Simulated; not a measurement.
# LaSb: how the settings move a single-point run, part 2 of 2

Question: which choices in the input matter for LaSb? The cell is built on a prototype (h-MgO type) and needn't be the phase found in nature.

Reference level DFT, r2SCAN, plane waves, PAW.

**6. A further run, with the input changed**

Contents of input.yaml:

```yaml
crystal:
  lattice:
    - [5.554987635, 0.0, 0.0]
    - [-2.7774938175, 4.8107604096, 0.0]
    - [0.0, 0.0, 6.5013663283]
  atoms:
    - { symbol: La, position: [0.3333333333, 0.6666666667, 0.25] }
    - { symbol: La, position: [0.6666666667, 0.3333333333, 0.75] }
    - { symbol: Sb, position: [0.6666666667, 0.3333333333, 0.25] }
    - { symbol: Sb, position: [0.3333333333, 0.6666666667, 0.75] }
kpoints:
  mp_grid: { grid: [6, 6, 4] }
hamiltonian:
  xc: r2scan
scf:
  occupations: { method: fermi_dirac, width: 0.02 }
  n_extra_bands: 5
  convergence: { dr2_threshold: 0.0001 }
  max_iter: 93
output:
  forces: true
  stress: true
  eigenvalues: true
```

On the command line:

```bash
$ dft run input.yaml --threads 4 --pin off --max-ram 3686MiB --backend cpu --events-out ev --progress --plain --runs-dir out
```

The program printed (excerpt; [...] marks lines left out):

```text
Warning: scf.convergence.dr2_threshold = 1e-4 eV is looser than this run's default, which is 1e-7 eV or tighter. The error in the forces grows as the threshold's square root, so leave the key out unless less accurate forces are enough
Warning: output.stress: scf.convergence.dr2_threshold = 1e-4 eV is looser than the 4e-10 eV advised for a printed stress (1e-10 eV for each atom of the cell: 4). What an SCF threshold leaves in a stress goes as its square root, and in the free energy as the threshold itself, and one [...]
Warning: RAYON_NUM_THREADS=4 ignored (pool sized by the plan → 4); use --threads N
scf.n_extra_bands = 5 over 26 filled bands (N_el = 52.0): the run solves 31 bands
[...]
Pseudopotentials: kind: paw
Pseudopotential: La, paw, valence charge 11, recommended cutoff 500 eV (meta_gga), La.paw
Pseudopotential: Sb, paw, valence charge 15, recommended cutoff 500 eV (meta_gga), Sb.paw
Functional definition: r2SCAN
[...]
Crystal: 4 atoms, lattice volume = 173.741 Å³
Basis set: ecut = 500 eV, 4445 PW (Γ), exchange–correlation on 180×180×192 points (64 copies of the dense FFT grid, shifted against one another)
Bands: 31, of which v1, the nominal top of the filled ones, is band 26 counted from 1 (25 counted from 0)
Symmetry: 24 space group operations
Space group: P63/mmc (ITA 194), of the structure as read, at distance tolerance 5.6e-5 Å
k-points: 21 of 144
[...]
SCF iter   1: F=—  HF=-25532.659001 eV  |F-HF|=—  |Δ(HF+E_count)|=         —  Δρ=7.42e-3  dr2=1.63e-1  dr2_τ=9.95e-3  ethr=1.77e-3  ⟨swp⟩=8.8  Hψ=3350  notcnv=0
[...]
SCF iter   6: F=-25532.691043 eV  HF=-25532.691041 eV  |F-HF|=1.22e-6  |Δ(HF+E_count)|=   1.03e-5  Δρ=3.83e-5  dr2=3.78e-6  dr2_τ=2.45e-8  ethr=1.06e-7  ⟨swp⟩=15.0  Hψ=4342  notcnv=0
[...]
SCF converged after 6 iterations
Free energy (F): -25532.691043 eV
[...]
E sigma→0 (E₀):  -25532.691019 eV
Entropy (-TS):   -0.000048 eV (-0.012 meV/atom)
Fermi energy:    7.104642 eV
[...]
--- Forces (eV/Å), atoms counted from 1 ---
  atom   1  La    -0.00000000    -0.00000000     0.00000000
  atom   2  La    -0.00000000     0.00000000     0.00000000
  atom   3  Sb    -0.00000000     0.00000000     0.00000000
  atom   4  Sb     0.00000000    -0.00000000     0.00000000
[...]
--- Stress (GPa, compression-positive) ---
        0.005602      -0.000000       0.000000
       -0.000000       0.005602       0.000000
        0.000000       0.000000       0.004634
  P = ⅓ Tr σ = 0.0053 GPa (0.053 kbar)
--- Band table (eV; the first three rows and the last of 21) ---
[...]
```

Run time: 15 s. Hardware: 4 threads of an x86-64 CPU, shared host; peak memory 1 GiB.

**7. A look at that input**

The run converged and reported no error, with warnings (force scf threshold loose, stress scf threshold loose). Its log warns: «scf.convergence.dr2_threshold = 1e-4 eV is looser than this run's default, which is 1e-7 eV or tighter. The error in the forces grows as the threshold's square root ...»

Look at the input: scf.convergence.dr2_threshold is 0.0001. The tolerance lets an unconverged density pass as converged.

To undo it: delete scf.convergence.dr2_threshold (the default then holds).

With the changed convergence setting the energy agrees within 0.5 meV/atom.

**8. Variant: occupations.method cold, occupations.width 0.001**

Contents of input.yaml:

```yaml
crystal:
  lattice:
    - [5.554987635, 0.0, 0.0]
    - [-2.7774938175, 4.8107604096, 0.0]
    - [0.0, 0.0, 6.5013663283]
  atoms:
    - { symbol: La, position: [0.3333333333, 0.6666666667, 0.25] }
    - { symbol: La, position: [0.6666666667, 0.3333333333, 0.75] }
    - { symbol: Sb, position: [0.6666666667, 0.3333333333, 0.25] }
    - { symbol: Sb, position: [0.3333333333, 0.6666666667, 0.75] }
kpoints:
  mp_grid: { grid: [6, 6, 4] }
hamiltonian:
  xc: r2scan
scf:
  occupations: { method: cold, width: 0.001 }
  n_extra_bands: 5
output:
  forces: true
  stress: true
  eigenvalues: true
```

On the command line:

```bash
$ dft run input.yaml --threads 4 --pin off --max-ram 3686MiB --backend cpu --events-out ev --progress --plain --runs-dir out
```

The program printed (excerpt; [...] marks lines left out):

```text
Warning: RAYON_NUM_THREADS=4 ignored (pool sized by the plan → 4); use --threads N
scf.n_extra_bands = 5 over 26 filled bands (N_el = 52.0): the run solves 31 bands
[...]
Pseudopotentials: kind: paw
Pseudopotential: La, paw, valence charge 11, recommended cutoff 500 eV (meta_gga), La.paw
Pseudopotential: Sb, paw, valence charge 15, recommended cutoff 500 eV (meta_gga), Sb.paw
Functional definition: r2SCAN
[...]
Crystal: 4 atoms, lattice volume = 173.741 Å³
Basis set: ecut = 500 eV, 4445 PW (Γ), exchange–correlation on 180×180×192 points (64 copies of the dense FFT grid, shifted against one another)
Bands: 31, of which v1, the nominal top of the filled ones, is band 26 counted from 1 (25 counted from 0)
Symmetry: 24 space group operations
Space group: P63/mmc (ITA 194), of the structure as read, at distance tolerance 5.6e-5 Å
k-points: 21 of 144
[...]
Free energy (F): -25532.691034 eV
[...]
E sigma→0 (E₀):  -25532.691034 eV
Fermi energy:    7.111840 eV
Step filling:    the computed levels leave a gap of 0.1796 eV = 179.6 smearing widths at the electron count; against every level under it full and every level over it empty, smearing changes F+E_penalty+E_count by +0.00e0 meV and its σ→0 estimate by +0.00e0 meV
[...]
--- Forces (eV/Å), atoms counted from 1 ---
  atom   1  La    -0.00000000    -0.00000000     0.00000000
  atom   2  La    -0.00000000     0.00000000     0.00000000
  atom   3  Sb     0.00000000     0.00000000     0.00000000
  atom   4  Sb    -0.00000000    -0.00000000     0.00000000
[...]
--- Stress (GPa, compression-positive) ---
        0.006884      -0.000000       0.000000
        0.000000       0.006884       0.000000
        0.000000       0.000000       0.003878
  P = ⅓ Tr σ = 0.0059 GPa (0.059 kbar)
--- Band table (eV; the first three rows and the last of 21) ---
[...]
```

Run time: 17 s. Hardware: 4 threads of an x86-64 CPU, shared host; peak memory 1 GiB.

Changing the smearing leaves the energy as it was (0.0 meV/atom).

**9. Changed: occupations.width 0.2**

Contents of input.yaml:

```yaml
crystal:
  lattice:
    - [5.554987635, 0.0, 0.0]
    - [-2.7774938175, 4.8107604096, 0.0]
    - [0.0, 0.0, 6.5013663283]
  atoms:
    - { symbol: La, position: [0.3333333333, 0.6666666667, 0.25] }
    - { symbol: La, position: [0.6666666667, 0.3333333333, 0.75] }
    - { symbol: Sb, position: [0.6666666667, 0.3333333333, 0.25] }
    - { symbol: Sb, position: [0.3333333333, 0.6666666667, 0.75] }
kpoints:
  mp_grid: { grid: [6, 6, 4] }
hamiltonian:
  xc: r2scan
scf:
  occupations: { method: fermi_dirac, width: 0.2 }
  n_extra_bands: 5
output:
  forces: true
  stress: true
  eigenvalues: true
```

On the command line:

```bash
$ dft run input.yaml --threads 4 --pin off --max-ram 3686MiB --backend cpu --events-out ev --progress --plain --runs-dir out
```

The program printed (excerpt; [...] marks lines left out):

```text
Warning: RAYON_NUM_THREADS=4 ignored (pool sized by the plan → 4); use --threads N
scf.n_extra_bands = 5 over 26 filled bands (N_el = 52.0): the run solves 31 bands
[...]
Pseudopotentials: kind: paw
Pseudopotential: La, paw, valence charge 11, recommended cutoff 500 eV (meta_gga), La.paw
Pseudopotential: Sb, paw, valence charge 15, recommended cutoff 500 eV (meta_gga), Sb.paw
Functional definition: r2SCAN
[...]
Crystal: 4 atoms, lattice volume = 173.741 Å³
Basis set: ecut = 500 eV, 4445 PW (Γ), exchange–correlation on 180×180×192 points (64 copies of the dense FFT grid, shifted against one another)
Bands: 31, of which v1, the nominal top of the filled ones, is band 26 counted from 1 (25 counted from 0)
Symmetry: 24 space group operations
Space group: P63/mmc (ITA 194), of the structure as read, at distance tolerance 5.6e-5 Å
k-points: 21 of 144
[...]
SCF iter   1: F=—  HF=-25532.678773 eV  |F-HF|=—  |Δ(HF+E_count)|=         —  Δρ=7.36e-3  dr2=1.54e-1  dr2_τ=9.75e-3  ethr=1.77e-3  ⟨swp⟩=6.4  Hψ=2964  notcnv=0
[...]
SCF iter   8: F=-25532.711418 eV  HF=-25532.711418 eV  |F-HF|=4.29e-8  |Δ(HF+E_count)|=   1.07e-6  Δρ=5.23e-6  dr2=6.07e-8  dr2_τ=6.37e-10  ethr=1.92e-10  ⟨swp⟩=8.4  Hψ=4251  notcnv=0
[...]
SCF converged after 8 iterations
Free energy (F): -25532.711418 eV
[...]
E sigma→0 (E₀):  -25532.674915 eV
Entropy (-TS):   -0.073008 eV (-18.252 meV/atom)
Fermi energy:    7.026331 eV
[...]
--- Forces (eV/Å), atoms counted from 1 ---
  atom   1  La    -0.00000000    -0.00000000     0.00000000
  atom   2  La     0.00000000     0.00000000     0.00000000
  atom   3  Sb     0.00000000     0.00000000     0.00000000
  atom   4  Sb     0.00000000    -0.00000000     0.00000000
[...]
--- Stress (GPa, compression-positive) ---
       -0.003648       0.000000       0.000000
       -0.000000      -0.003648       0.000000
        0.000000       0.000000      -0.098921
  P = ⅓ Tr σ = -0.0354 GPa (-0.354 kbar)
--- Band table (eV; the first three rows and the last of 21) ---
[...]
```

Wall time 15 s (4 threads of an x86-64 CPU, shared host); peak memory 1 GiB.

Changing the smearing moves the energy by +4.0 meV/atom (σ→0 values).

**10. Comparison**

The summary covers parts 1 to 2.

```tsv
run	ending	energy change	pressure (GPa)	gap (eV)	force (eV/Å)	cycles	time
reference	converged	0	0.0	0.18	0.00	8	14 s
1: dispersion d4	converged	-102.2 meV/atom (offset of the dispersion model)	-0.4	0.18	0.00	8	13 s
2: ecutwfc 300	converged	+83.4 meV/atom	0.0	0.17	0.00	8	7.9 s
3: mixing.beta 0.05	converged	0.0 meV/atom	0.0	0.18	0.00	9	14 s
4: dr2_threshold 0.0001	converged	0.0 meV/atom	0.0	0.18	0.00	6	15 s
5: occupations.method cold, occupations.width 0.001	converged	0.0 meV/atom (σ→0)	0.0	0.18	0.00	8	17 s
6: occupations.width 0.2	converged	+4.0 meV/atom (σ→0)	0.0	0.18	0.00	8	15 s
```

Times don't compare one to one where runs were asked for different outputs or read a saved state (see the inputs); cycles may leave out searches for a lower state.

Residual by cycle in the longest SCF loop of each run; runs are numbered as in the table. The quantity is the density residual dr2, in eV.

```tsv
cycle	reference	run 1	run 2	run 3	run 4	run 5	run 6
1	0.163	0.163	0.16	0.163	0.163	0.163	0.154
2	0.03	0.03	0.0298	0.151	0.03	0.0298	0.0456
3	0.00117	0.00117	1.0e-3	0.0112	0.00117	0.00118	0.00249
4	3.2e-4	3.2e-4	2.0e-4	0.00644	3.2e-4	3.2e-4	8.5e-4
5	5.5e-5	5.5e-5	1.1e-5	7.9e-4	5.5e-5	5.6e-5	2.9e-4
6	3.7e-6	3.7e-6	1.7e-6	5.7e-5	3.8e-6	3.8e-6	2.2e-5
7	2.4e-7	2.4e-7	1.9e-7	5.2e-6	-	2.3e-7	2.2e-6
8	2.7e-8	2.7e-8	2.7e-8	7.6e-7	-	2.6e-8	6.1e-8
9	-	-	-	4.0e-8	-	-	-
```

**Reading.** Run 2 ran under the cutoff that the potentials recommend, as the log warns, so basis error is mixed into its values, and swamps them where the cutoff is far short. Of the variants the dearest is «occupations.method cold, occupations.width 0.001» (17 s), the cheapest «ecutwfc 300» (7.9 s), on a shared host. The gap of the reference lacks spin-orbit coupling, though the cell holds La.
